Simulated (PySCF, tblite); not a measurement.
# CH₁₁NO₂SSi₂, an adsorbate on a surface model (Si site with back bonds C[SiH3], O, O): infrared bands, interaction energy, NMR shifts, core binding energies and electronic excitations, part 3 of 4

tblite 0.8.0 and PySCF 2.14.0. Atoms count from 0, parts from 1. The steps go on from the part before.

## Step 7: Ultraviolet spectrum: wB97X-D/def2-SVP

The job: settings as JSON, then the geometry in Å.

```
{"job": {"kind": "uv", "xc": "wB97X-D", "basis": "def2-SVP", "nstates": 6, "ntriplets": 2, "ip": false}, "charge": 0, "multiplicity": 1, "parts": [{"atoms": "0-13", "charge": 0, "multiplicity": 1}, {"atoms": "14-17", "charge": 0, "multiplicity": 1}]}
Si     1.090163     0.500547    -0.319377
C     -0.014663    -0.638315     0.705211
Si    -1.858710    -0.256934     0.476293
O      0.854333     2.077621    -0.125940
O      0.834421     0.083926    -1.866738
S      3.188512     0.150840     0.194712
H      0.171006    -1.674362     0.426278
H      0.248189    -0.552013     1.759223
H     -2.252688    -0.457997    -0.916906
H     -2.621653    -1.172733     1.335483
H     -2.138957     1.121063     0.884181
H      1.307987     2.572853     0.602646
H      1.079591     0.687496    -2.564222
H      3.218619    -1.118244    -0.168604
N      2.317568     3.207888     1.803330
H      1.947604     3.245361     2.744349
H      3.065691     2.524293     1.780956
H      2.708557     4.112869     1.574997
```

Method: TDDFT wB97X-D/def2-SVP, vertical, gas phase, core orbitals frozen in the response.

What it wrote:

```text
coarse grid: 16016 points
cycle   1  E = -1226.3226914932  dE =  4.703e-01  |g| = 9.798e-01  |ddm| = 3.926e+00
cycle   2  E = -1226.3113274421  dE =  1.136e-02  |g| = 1.059e+00  |ddm| = 1.621e+00
cycle   3  E = -1226.5136184493  dE = -2.023e-01  |g| = 7.940e-02  |ddm| = 8.543e-01
cycle   4  E = -1226.5149050179  dE = -1.287e-03  |g| = 3.289e-02  |ddm| = 1.043e-01
cycle   5  E = -1226.5151488021  dE = -2.438e-04  |g| = 9.333e-03  |ddm| = 3.711e-02
cycle   6  E = -1226.5151669633  dE = -1.816e-05  |g| = 2.753e-03  |ddm| = 1.098e-02
cycle   7  E = -1226.5151686708  dE = -1.707e-06  |g| = 7.718e-04  |ddm| = 3.623e-03
final grid: 139312 points
cycle   8  E = -1226.6659765409  dE = -9.076e-05  |g| = 6.045e-03  |ddm| = 3.734e-02
cycle   9  E = -1226.6659806153  dE = -4.074e-06  |g| = 4.930e-03  |ddm| = 1.148e-02
cycle  10  E = -1226.6659858283  dE = -5.213e-06  |g| = 5.426e-04  |ddm| = 4.342e-03
cycle  11  E = -1226.6659859195  dE = -9.124e-08  |g| = 2.384e-04  |ddm| = 1.133e-03
cycle  12  E = -1226.6659859358  dE = -1.625e-08  |g| = 8.002e-05  |ddm| = 4.178e-04
cycle  13  E = -1226.6659859373  dE = -1.553e-09  |g| = 2.165e-05  |ddm| = 1.081e-04
cycle  14  E = -1226.6659859375  dE = -1.778e-10  |g| = 5.589e-06  |ddm| = 5.119e-05
converged SCF energy = -1226.6659859375

Static polarisability (au): isotropic 83.647, principal 72.678 81.363 96.899

Singlet excitations
state   eV       nm        f      main configurations
  1   6.5332    189.8   0.00169   H->L 0.68, H->L+3 0.17, H->L+1 0.09
  2   7.8001    159.0   0.06857   H-1->L 0.29, H->L+1 0.28, H->L 0.09
  3   7.8378    158.2   0.02135   H-1->L 0.49, H->L+1 0.17
  4   8.2454    150.4   0.07797   H-2->L 0.64, H-2->L+3 0.11
  5   8.4381    146.9   0.02818   H->L+2 0.28, H-1->L+1 0.24, H->L+7 0.10
  6   8.6065    144.1   0.01743   H->L+4 0.35, H->L+3 0.14, H-1->L+1 0.09

Triplet excitations (Tamm-Dancoff, eV): 6.0539 7.2974

== part 1 alone, relaxed ==
coarse grid: 13096 points
cycle   1  E = -1169.8345671959  dE =  5.372e-01  |g| = 9.253e-01  |ddm| = 3.575e+00
cycle   2  E = -1169.8287845664  dE =  5.783e-03  |g| = 9.871e-01  |ddm| = 1.455e+00
cycle   3  E = -1170.0036211310  dE = -1.748e-01  |g| = 6.640e-02  |ddm| = 7.516e-01
cycle   4  E = -1170.0046311034  dE = -1.010e-03  |g| = 2.246e-02  |ddm| = 9.466e-02
cycle   5  E = -1170.0047721734  dE = -1.411e-04  |g| = 5.027e-03  |ddm| = 3.286e-02
cycle   6  E = -1170.0047797579  dE = -7.584e-06  |g| = 1.633e-03  |ddm| = 8.115e-03
final grid: 112200 points
cycle   7  E = -1170.1529227153  dE = -8.157e-05  |g| = 5.685e-03  |ddm| = 3.599e-02
cycle   8  E = -1170.1529266518  dE = -3.936e-06  |g| = 4.591e-03  |ddm| = 1.207e-02
cycle   9  E = -1170.1529315173  dE = -4.866e-06  |g| = 6.518e-04  |ddm| = 4.778e-03
cycle  10  E = -1170.1529316182  dE = -1.009e-07  |g| = 2.707e-04  |ddm| = 1.026e-03
cycle  11  E = -1170.1529316390  dE = -2.081e-08  |g| = 8.177e-05  |ddm| = 4.549e-04
cycle  12  E = -1170.1529316409  dE = -1.889e-09  |g| = 1.884e-05  |ddm| = 1.176e-04
cycle  13  E = -1170.1529316411  dE = -1.503e-10  |g| = 4.929e-06  |ddm| = 4.477e-05
converged SCF energy = -1170.1529316411

Static polarisability (au): isotropic 73.445, principal 63.867 67.448 89.021

Singlet excitations
state   eV       nm        f      main configurations
  1   6.6873    185.4   0.00026   H->L 0.52, H->L+1 0.31
  2   7.6782    161.5   0.07287   H->L+1 0.39, H->L 0.25, H->L+4 0.10
  3   7.9922    155.1   0.00729   H-1->L 0.69, H-1->L+1 0.14
  4   8.2441    150.4   0.00364   H->L+3 0.28, H->L+2 0.25, H->L+5 0.17
  5   8.4470    146.8   0.00155   H->L+2 0.36, H->L+3 0.16, H->L 0.14
  6   8.7580    141.6   0.31370   H-1->L+1 0.42, H->L+2 0.12, H-1->L 0.09

Triplet excitations (Tamm-Dancoff, eV): 6.2119 7.1895

== part 2 alone, relaxed ==
coarse grid: 2928 points
cycle   1  E = -56.4631612454  dE = -1.163e-01  |g| = 3.293e-01  |ddm| = 1.605e+00
cycle   2  E = -56.4716755266  dE = -8.514e-03  |g| = 2.788e-01  |ddm| = 4.077e-01
cycle   3  E = -56.4876273472  dE = -1.595e-02  |g| = 1.761e-02  |ddm| = 1.914e-01
cycle   4  E = -56.4876954324  dE = -6.809e-05  |g| = 2.935e-03  |ddm| = 1.324e-02
cycle   5  E = -56.4876983913  dE = -2.959e-06  |g| = 1.923e-04  |ddm| = 3.504e-03
final grid: 27112 points
cycle   6  E = -56.4915389384  dE = -1.485e-05  |g| = 3.585e-03  |ddm| = 9.124e-03
cycle   7  E = -56.4915396329  dE = -6.945e-07  |g| = 3.355e-03  |ddm| = 4.883e-03
cycle   8  E = -56.4915419185  dE = -2.286e-06  |g| = 1.203e-04  |ddm| = 2.176e-03
cycle   9  E = -56.4915419316  dE = -1.310e-08  |g| = 2.681e-05  |ddm| = 3.528e-04
cycle  10  E = -56.4915419327  dE = -1.082e-09  |g| = 7.406e-06  |ddm| = 1.518e-04
cycle  11  E = -56.4915419327  dE = -5.440e-11  |g| = 9.831e-07  |ddm| = 3.862e-05
converged SCF energy = -56.4915419327

Static polarisability (au): isotropic 8.235, principal 6.216 9.242 9.246

Singlet excitations
state   eV       nm        f      main configurations
  1   7.3931    167.7   0.03676   H->L 1.00
  2   9.5981    129.2   0.02750   H->L+2 0.64, H->L+1 0.36
  3   9.5983    129.2   0.02751   H->L+1 0.64, H->L+2 0.36
  4  13.0241     95.2   0.22205   H-1->L 1.00
  5  13.0272     95.2   0.22230   H-2->L 1.00
  6  15.0936     82.1   0.00002   H-1->L+1 0.47, H-2->L+2 0.45

Triplet excitations (Tamm-Dancoff, eV): 6.9629 9.0282
```

Run time: 61 s. Hardware: 1 thread of Arm Neoverse V2, shared host; peak memory 0.89 GiB.

The orbitals next to the gap, with their largest atomic shares:

| orbital | eV | atoms |
| --- | --- | --- |
| HOMO−3 | -10.58 | O3 44 %, O4 15 %, S5 11 % |
| HOMO−2 | -10.37 | N14 52 %, O3 25 %, O4 7 % |
| HOMO−1 | -9.45 | S5 39 %, C1 18 %, O3 13 % |
| HOMO | -8.70 | S5 85 %, C1 4 % |
| LUMO | 2.67 | H13 18 %, H16 16 %, S5 14 % |
| LUMO+1 | 3.28 | Si2 44 %, C1 11 %, S5 8 % |
| LUMO+2 | 3.65 | Si2 34 %, Si0 19 %, H9 13 % |

With each of the 6 states as a Gaussian band of 0.4 eV half-width at 1/e, the curve within the window shown has maxima at 189 nm (ε 68), 152 nm (ε 5,600) L/(mol cm). Beyond the last state computed it falls off for lack of states. The curve at chosen wavelengths:

(nm, ε (L/mol/cm)): (139, 899), (142, 2150), (145, 3735), (147, 4654), (150, 5462), (153, 5608), (156, 5306), (158, 4866), (161, 3834), (164, 2561), (167, 1427), (169, 875), (172, 367), (175, 140), (178, 62), (180, 49), (183, 53), (186, 63), (189, 68), (191, 67), (194, 60), (197, 47), (200, 33), (202, 25), (205, 15), (208, 8)

Further results of this job:

| property | computed |
| --- | --- |
| dipole moment (D) | 3.42 |
| polarisability (Å³) | 12.40 |
| HOMO–LUMO gap (eV) | 11.38 |
| −ε(HOMO) (eV) | 8.70 |

What binding changes (parts relaxed alone, same level, their own basis):

| part | S1 alone (eV) | f | α alone (Å³) |
| --- | --- | --- | --- |
| 1 | 6.69 | 0.000 | 10.88 |
| 2 | 7.39 | 0.037 | 1.22 |

## Step 8: Interaction energy: r2SCAN-D4/def2-SVPD

Settings changed since step 7:

```diff
@@ -1,2 +1,2 @@
-{"job": {"kind": "uv", "xc": "wB97X-D", "basis": "def2-SVP", "nstates": 6, "ntriplets": 2, "ip": false}, "charge": 0, "multiplicity": 1, "parts": [{"atoms": "0-13", "charge": 0, "multiplicity": 1}, {"atoms": "14-17", "charge": 0, "multiplicity": 1}]}
+{"job": {"kind": "inter", "xc": "r2SCAN", "basis": "def2-SVPD", "disp": "d4"}, "charge": 0, "multiplicity": 1, "parts": [{"atoms": "0-13", "charge": 0, "multiplicity": 1}, {"atoms": "14-17", "charge": 0, "multiplicity": 1}]}
 Si     1.090163     0.500547    -0.319377
```

With the program's defaults for keys left out, this is: r2SCAN-D4/def2-SVPD interaction energy, counterpoise and uncorrected, gas phase.

What it wrote:

```text
part 1, own basis, geometry of the cluster
coarse grid: 54456 points
cycle   1  E = -1169.8686031773  dE =  4.796e-01  |g| = 1.030e+00  |ddm| = 4.957e+00
cycle   2  E = -1169.4008022494  dE =  4.678e-01  |g| = 1.827e+00  |ddm| = 3.235e+00
cycle   3  E = -1170.0682080392  dE = -6.674e-01  |g| = 1.837e-01  |ddm| = 2.164e+00
cycle   4  E = -1170.0761356743  dE = -7.928e-03  |g| = 6.856e-02  |ddm| = 3.608e-01
cycle   5  E = -1170.0774129183  dE = -1.277e-03  |g| = 1.534e-02  |ddm| = 1.153e-01
cycle   6  E = -1170.0774795169  dE = -6.660e-05  |g| = 4.828e-03  |ddm| = 3.214e-02
cycle   7  E = -1170.0774855650  dE = -6.048e-06  |g| = 1.322e-03  |ddm| = 9.053e-03
final grid: 112200 points
cycle   8  E = -1170.0760671233  dE =  5.034e-07  |g| = 3.417e-03  |ddm| = 1.430e-02
cycle   9  E = -1170.0760623066  dE =  4.817e-06  |g| = 5.721e-03  |ddm| = 1.167e-02
cycle  10  E = -1170.0760698145  dE = -7.508e-06  |g| = 4.121e-04  |ddm| = 7.010e-03
cycle  11  E = -1170.0760698552  dE = -4.075e-08  |g| = 1.005e-04  |ddm| = 7.995e-04
cycle  12  E = -1170.0760698578  dE = -2.533e-09  |g| = 2.513e-05  |ddm| = 1.660e-04
cycle  13  E = -1170.0760698579  dE = -1.651e-10  |g| = 4.160e-06  |ddm| = 3.965e-05
converged SCF energy = -1170.0760698579

part 2, own basis, geometry of the cluster
coarse grid: 12536 points
cycle   1  E = -56.4475516693  dE = -8.346e-02  |g| = 3.964e-01  |ddm| = 1.808e+00
cycle   2  E = -56.3920510093  dE =  5.550e-02  |g| = 6.336e-01  |ddm| = 1.255e+00
cycle   3  E = -56.4837836463  dE = -9.173e-02  |g| = 1.262e-02  |ddm| = 6.124e-01
cycle   4  E = -56.4838227817  dE = -3.914e-05  |g| = 3.470e-03  |ddm| = 4.292e-02
cycle   5  E = -56.4838253638  dE = -2.582e-06  |g| = 7.410e-04  |ddm| = 1.529e-02
final grid: 27112 points
cycle   6  E = -56.4841374019  dE =  3.298e-07  |g| = 2.243e-03  |ddm| = 4.770e-03
cycle   7  E = -56.4841357298  dE =  1.672e-06  |g| = 3.568e-03  |ddm| = 6.390e-03
cycle   8  E = -56.4841384925  dE = -2.763e-06  |g| = 8.332e-06  |ddm| = 3.518e-03
cycle   9  E = -56.4841384925  dE = -1.786e-11  |g| = 3.272e-06  |ddm| = 8.561e-05
converged SCF energy = -56.4841384925

part 1, own basis, relaxed alone
coarse grid: 54456 points
cycle   1  E = -1169.8698801046  dE =  4.952e-01  |g| = 1.034e+00  |ddm| = 4.959e+00
cycle   2  E = -1169.3936129404  dE =  4.763e-01  |g| = 1.840e+00  |ddm| = 3.209e+00
cycle   3  E = -1170.0706612401  dE = -6.770e-01  |g| = 1.829e-01  |ddm| = 2.132e+00
cycle   4  E = -1170.0784595610  dE = -7.798e-03  |g| = 7.023e-02  |ddm| = 3.630e-01
cycle   5  E = -1170.0797897814  dE = -1.330e-03  |g| = 1.592e-02  |ddm| = 1.171e-01
cycle   6  E = -1170.0798612513  dE = -7.147e-05  |g| = 4.943e-03  |ddm| = 3.287e-02
cycle   7  E = -1170.0798675102  dE = -6.259e-06  |g| = 1.470e-03  |ddm| = 9.380e-03
final grid: 112200 points
cycle   8  E = -1170.0785615531  dE =  9.742e-07  |g| = 3.821e-03  |ddm| = 1.623e-02
cycle   9  E = -1170.0785551941  dE =  6.359e-06  |g| = 6.569e-03  |ddm| = 1.257e-02
cycle  10  E = -1170.0785648716  dE = -9.677e-06  |g| = 4.385e-04  |ddm| = 7.729e-03
cycle  11  E = -1170.0785649166  dE = -4.506e-08  |g| = 1.070e-04  |ddm| = 8.223e-04
cycle  12  E = -1170.0785649194  dE = -2.768e-09  |g| = 2.523e-05  |ddm| = 1.688e-04
cycle  13  E = -1170.0785649196  dE = -1.621e-10  |g| = 5.819e-06  |ddm| = 4.148e-05
converged SCF energy = -1170.0785649196

part 2, own basis, relaxed alone
coarse grid: 12536 points
cycle   1  E = -56.4477386695  dE = -8.329e-02  |g| = 3.957e-01  |ddm| = 1.806e+00
cycle   2  E = -56.3921463861  dE =  5.559e-02  |g| = 6.333e-01  |ddm| = 1.257e+00
cycle   3  E = -56.4838872790  dE = -9.174e-02  |g| = 1.261e-02  |ddm| = 6.142e-01
cycle   4  E = -56.4839262711  dE = -3.899e-05  |g| = 3.451e-03  |ddm| = 4.200e-02
cycle   5  E = -56.4839288185  dE = -2.547e-06  |g| = 7.368e-04  |ddm| = 1.502e-02
final grid: 27112 points
cycle   6  E = -56.4842344010  dE =  3.725e-07  |g| = 2.294e-03  |ddm| = 3.896e-03
cycle   7  E = -56.4842326430  dE =  1.758e-06  |g| = 3.653e-03  |ddm| = 6.427e-03
cycle   8  E = -56.4842355424  dE = -2.899e-06  |g| = 5.396e-06  |ddm| = 3.618e-03
cycle   9  E = -56.4842355424  dE = -9.251e-12  |g| = 2.304e-06  |ddm| = 7.899e-05
converged SCF energy = -56.4842355424

cluster
final grid: 139312 points
cycle   1  E = -1226.5805240536  dE = -2.356e-02  |g| = 5.660e-02  |ddm| = 2.313e+00
cycle   2  E = -1226.5805195780  dE =  4.476e-06  |g| = 6.198e-02  |ddm| = 1.976e-01
cycle   3  E = -1226.5811772823  dE = -6.577e-04  |g| = 2.244e-02  |ddm| = 7.412e-02
cycle   4  E = -1226.5812773621  dE = -1.001e-04  |g| = 3.530e-03  |ddm| = 2.291e-02
cycle   5  E = -1226.5812791352  dE = -1.773e-06  |g| = 2.147e-03  |ddm| = 5.953e-03
cycle   6  E = -1226.5812801631  dE = -1.028e-06  |g| = 2.805e-04  |ddm| = 2.418e-03
cycle   7  E = -1226.5812801792  dE = -1.616e-08  |g| = 1.017e-04  |ddm| = 5.356e-04
cycle   8  E = -1226.5812801818  dE = -2.522e-09  |g| = 2.995e-05  |ddm| = 1.650e-04
cycle   9  E = -1226.5812801819  dE = -1.555e-10  |g| = 9.667e-06  |ddm| = 4.237e-05
converged SCF energy = -1226.5812801819

part 1 in the basis of the cluster
final grid: 139312 points
cycle   1  E = -1170.0768918050  dE = -8.184e-04  |g| = 1.009e-03  |ddm| = 9.842e-01
cycle   2  E = -1170.0768919969  dE = -1.919e-07  |g| = 6.677e-04  |ddm| = 9.283e-03
cycle   3  E = -1170.0768921174  dE = -1.205e-07  |g| = 2.891e-04  |ddm| = 2.212e-03
cycle   4  E = -1170.0768921416  dE = -2.418e-08  |g| = 1.131e-04  |ddm| = 6.693e-04
cycle   5  E = -1170.0768921450  dE = -3.400e-09  |g| = 2.067e-05  |ddm| = 1.725e-04
cycle   6  E = -1170.0768921451  dE = -7.731e-11  |g| = 8.799e-06  |ddm| = 3.614e-05
converged SCF energy = -1170.0768921451

part 2 in the basis of the cluster
final grid: 139312 points
cycle   1  E = -56.4855984720  dE = -1.451e-03  |g| = 5.831e-03  |ddm| = 2.026e+00
cycle   2  E = -56.4856147712  dE = -1.630e-05  |g| = 3.132e-03  |ddm| = 1.223e-01
cycle   3  E = -56.4856154150  dE = -6.438e-07  |g| = 3.030e-03  |ddm| = 1.089e-02
cycle   4  E = -56.4856174595  dE = -2.045e-06  |g| = 7.308e-05  |ddm| = 3.618e-03
cycle   5  E = -56.4856174613  dE = -1.829e-09  |g| = 1.475e-05  |ddm| = 9.435e-04
cycle   6  E = -56.4856174614  dE = -5.234e-11  |g| = 6.177e-06  |ddm| = 3.397e-05
converged SCF energy = -56.4856174614

Interaction energy (kcal/mol)
  counterpoise      -12.389
  uncorrected       -13.826
  dispersion part    -0.611
  deformation         1.629
  binding           -10.761

Decomposition of the uncorrected value (kcal/mol)
  electrostatic     -22.390
  Pauli              24.435
  orbital           -15.260
  dispersion         -0.611

Charge of each part in the cluster: -0.055 0.055
```

Wall time 2.9 min (1 thread of Arm Neoverse V2, shared host); peak memory 0.68 GiB.

In short: -12.39 kcal/mol with counterpoise, basis-set superposition error 1.44.

(Part 3 of 4 ends here.)
